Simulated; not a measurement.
# K2Li2C: from a guess to a relaxed structure

The task: take a trial cell of K2Li2C to zero force and stress.

Computed with an electronic-structure code (DFT PBE, scalar-relativistic, plane waves, PAW, unless a step's input says otherwise).

**1. Starting point**

It takes space group Cmmm (No. 65, orthorhombic). Conventional cell: a = 3.687 Å, b = 13.933 Å, c = 3.626 Å, α = 90.00°, β = 90.00°, γ = 90.00°. K (site symmetry m2m) has 6 Li at 2.58 to 2.77 Å and 4 C at 3.31 Å as nearest neighbours. Li (site symmetry m2m) has 2 Li at 2.02 Å as nearest neighbours. Around C (site symmetry mmm) lie 2 Li at 3.07 Å and 8 K at 3.31 Å.

Structure file:

```
K Li C
1.0
     1.84347   -6.96646    0.00000
     1.84347    6.96646    0.00000
     0.00000    0.00000    3.62639
K Li C
2 2 1
Direct
  0.64800 0.35200 0.50000
  0.35200 0.64800 0.50000
  0.78000 0.22000 0.00000
  0.22000 0.78000 0.00000
  0.00000 0.00000 0.00000
```

Recipe of the guess: species swapped into a database cell of AlFe2B2 (Cmmm, No. 65), with C on the Al sites, K on the Fe sites and Li on the B sites. Its size is a rough estimate.

**2. A first look at the guess**

Input file input.yaml:

```yaml
crystal:
  lattice:
    - [1.84346987, -6.96646138, 0.0]
    - [1.84346987, 6.96646138, 0.0]
    - [0.0, 0.0, 3.62639459]
  atoms:
    - { symbol: K, position: [0.648, 0.352, 0.5] }
    - { symbol: K, position: [0.352, 0.648, 0.5] }
    - { symbol: Li, position: [0.77999999, 0.22000001, 0.0] }
    - { symbol: Li, position: [0.22000001, 0.77999999, 0.0] }
    - { symbol: C, position: [0.0, 0.0, 0.0] }
basis:
  ecutwfc: 420
kpoints:
  mp_grid: { grid: [6, 6, 6] }
hamiltonian:
  xc: pbe
scf:
  occupations: { method: gaussian, width: 0.1 }
  lower_state_search: "off"
output:
  forces: true
  stress: true
  eigenvalues: true
```

On the command line:

```sh
$ dft run input.yaml --threads 1 --pin off --max-ram 2560MiB --backend cpu --events-out ev --progress --plain --runs-dir out
```

Standard output, shortened:

```text
[...]
SCF converged after 8 iterations
Free energy (F): -3724.565341 eV
[...]
E sigma→0 (E₀):  -3724.556170 eV
Entropy (-TS):   -0.018343 eV (-3.669 meV/atom)
Fermi energy:    5.523962 eV
[...]
--- Forces (eV/Å), atoms counted from 1 ---
  atom   1  K     -0.00000000     4.45781550    -0.00000000
  atom   2  K      0.00000000    -4.45781550     0.00000000
  atom   3  Li    -0.00000000    -2.96831789    -0.00000000
  atom   4  Li     0.00000000     2.96831789     0.00000000
  atom   5  C     -0.00000000    -0.00000000     0.00000000
[...]
--- Stress (GPa, compression-positive) ---
       20.867608      -0.000000      -0.000000
       -0.000000      11.302023      -0.000000
       -0.000000      -0.000000      19.176375
  P = ⅓ Tr σ = 17.1153 GPa (171.153 kbar)
--- Band table (eV; the first three rows and the last of 52) ---
  k-point 0: bands = ["-42.5493", "-42.2346", "-25.7277", "-25.6371", "-9.6245", "-9.2056", "-9.2023", "-9.0642", "-9.0135", "-8.9673", "-2.8973", "3.5444", "3.5462", "6.4525", "6.5452", "7.2235", "7.7193", "7.9305", "8.1062"]
[...]
```

Wall time 4.8 s (1 thread of Arm Neoverse V2, shared host); peak memory 0.39 GiB.

Read-out: pressure 17.1 GPa, largest force 4.46 eV/Å, gap on this mesh none (metal). A guess like this is first relaxed loosely on the coarse mesh.

**3. Spin check on a coarse mesh**

input.yaml, as its differences from that of step 2:

```diff
@@ -10,3 +10,3 @@
     - { symbol: Li, position: [0.22000001, 0.77999999, 0.0] }
-    - { symbol: C, position: [0.0, 0.0, 0.0] }
+    - { symbol: C, position: [0.0, 0.0, 0.0], spin: 1.0 }
 basis:
@@ -24 +24,4 @@
   eigenvalues: true
+  populations: true
+magnetization:
+  spin_polarized: true
```

On the command line:

```sh
$ dft run input.yaml --threads 1 --pin off --max-ram 2560MiB --backend cpu --events-out ev --progress --plain --runs-dir out
```

Standard output, shortened:

```text
[...]
SCF converged after 25 iterations
Magnetization: 2.2797 μB (15.1398 up, 12.8602 down)
Absolute magnetization: 2.3264 μB (∫|ρ↑−ρ↓|, with the PAW one-centre terms)
Spin contamination: 0.0401 ħ² per cell (⟨S²⟩ above its minimum at these occupations)
[...]
--- Löwdin populations: 5 sites ---
  site symbol       q [e]    m [muB]
     0      K      8.5178     0.0151
     1      K      8.5178     0.0151
     2     Li      2.7805     0.1375
     3     Li      2.7805     0.1375
     4      C      4.8363     1.8002
  spilling = 0.020249 (of n_electrons = 28.000000)
```

Wall time 25 s (1 thread of Arm Neoverse V2, shared host); peak memory 0.45 GiB.

Site by site:

```csv
atom,moment in the atom's sphere (μB),Löwdin electrons
K1,0.05,8.52
K2,0.05,8.52
Li3,0.06,2.78
Li4,0.06,2.78
C5,1.41,4.84
```

The Löwdin counts miss 0.57 of the 28 electrons, which the atomic orbitals do not span, so they are no charges.

The same cell is solved with trial moments on C. The largest site moment that stays is 1.41 μB and the cell's total 2.28 μB. The workflow keeps spin only above 0.25 μB on a site, so spin is kept from here on.

(Part 1 of 3 ends here.)
